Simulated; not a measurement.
# InSb: the cost of one run

Computed with an electronic-structure code (DFT PBE+D3(BJ), scalar-relativistic, plane waves, PAW, unless a step's input says otherwise).

7 further runs of the same task are left out: 7 set aside as unsound or not needed.

## 1. The system as given

Symmetry: P3m1, No. 156, trigonal system. Conventional cell: a = 4.645 Å, b = 4.645 Å, c = 19.049 Å, α = 90.00°, β = 90.00°, γ = 120.00°. In (site symmetry 3m) has 3 Sb at 2.79 Å as nearest neighbours. Sb (site symmetry 3m) has 3 In at 2.79 Å as nearest neighbours.

As a file:

```cif
data_structure
_symmetry_space_group_name_H-M 'P3m1'
_symmetry_Int_Tables_number 156
_cell_length_a 4.6453
_cell_length_b 4.6453
_cell_length_c 19.0491
_cell_angle_alpha 90.000
_cell_angle_beta 90.000
_cell_angle_gamma 120.000
_cell_volume 355.99
loop_
_atom_site_label
_atom_site_type_symbol
_atom_site_symmetry_multiplicity
_atom_site_Wyckoff_symbol
_atom_site_fract_x
_atom_site_fract_y
_atom_site_fract_z
_atom_site_occupancy
In1 In 1 b 0.33333 0.66667 0.27689 1
Sb1 Sb 1 c 0.66667 0.33333 0.23623 1
In2 In 1 c 0.66667 0.33333 0.51704 1
Sb2 Sb 1 b 0.33333 0.66667 0.47638 1
```

This is the geometry at the first point of the grid.

## 3. Plan of the scan

Atoms count from 1 in the order of the input.

The upper layer of a bilayer is slid over the lower one; relaxed at each slide: nothing; the origin of the map has Sb4 above In1; the distance between the facing planes is held at 3.80 Å.

The axes are (1) slide of the upper layer along the first cell vector, from Sb4 above In1: 9 values from 0.000 to 0.889, periodic; (2) slide of the upper layer along the second cell vector, from Sb4 above In1: 9 values from 0.000 to 0.889, periodic.

Nothing else is relaxed. Points are written as (first, second).

The two vectors of the plane (Å): (4.645, 0.000, 0.000); (-2.323, 4.023, 0.000).

(The set-up runs are not shown.)

## 4. Grid point (0/9, 0/9) of the map's two axes

Input file input.yaml:

```yaml
crystal:
  lattice:
    - [4.645322085, 0.0, 0.0]
    - [-2.3226610425, 4.0229669344, 0.0]
    - [0.0, 0.0, 19.0491155792]
  atoms:
    - { symbol: In, position: [0.3333333333, 0.6666666667, 0.2768925291] }
    - { symbol: Sb, position: [0.6666666667, 0.3333333333, 0.2362314398] }
    - { symbol: In, position: [0.6666666667, 0.3333333333, 0.5170379453] }
    - { symbol: Sb, position: [0.3333333333, 0.6666666667, 0.476376856] }
basis:
  ecutwfc: 420
kpoints:
  mp_grid: { grid: [6, 6, 1] }
hamiltonian:
  xc: pbe
  pseudopotentials: { kind: paw, paw: { folder: soft_1 } }
  dispersion: d3bj
scf:
  occupations: { method: gaussian, width: 0.05 }
output:
  forces: true
  eigenvalues: true
  write_density: true
  write_potential: true
  elf: true
  volumetric_format: npy
efield:
  axis: 3
  dipole_correction: true
  ramp_width: 0.04
```

On the command line:

```bash
$ dft run input.yaml --threads 1 --pin off --max-ram 3072MiB --backend cpu --events-out ev --progress --plain --runs-dir out
```

What time and memory should one allow on 1 thread of AMD EPYC 7R43 (Zen 3), shared host?

About 7.5 s, with a peak of 0.53 GiB.
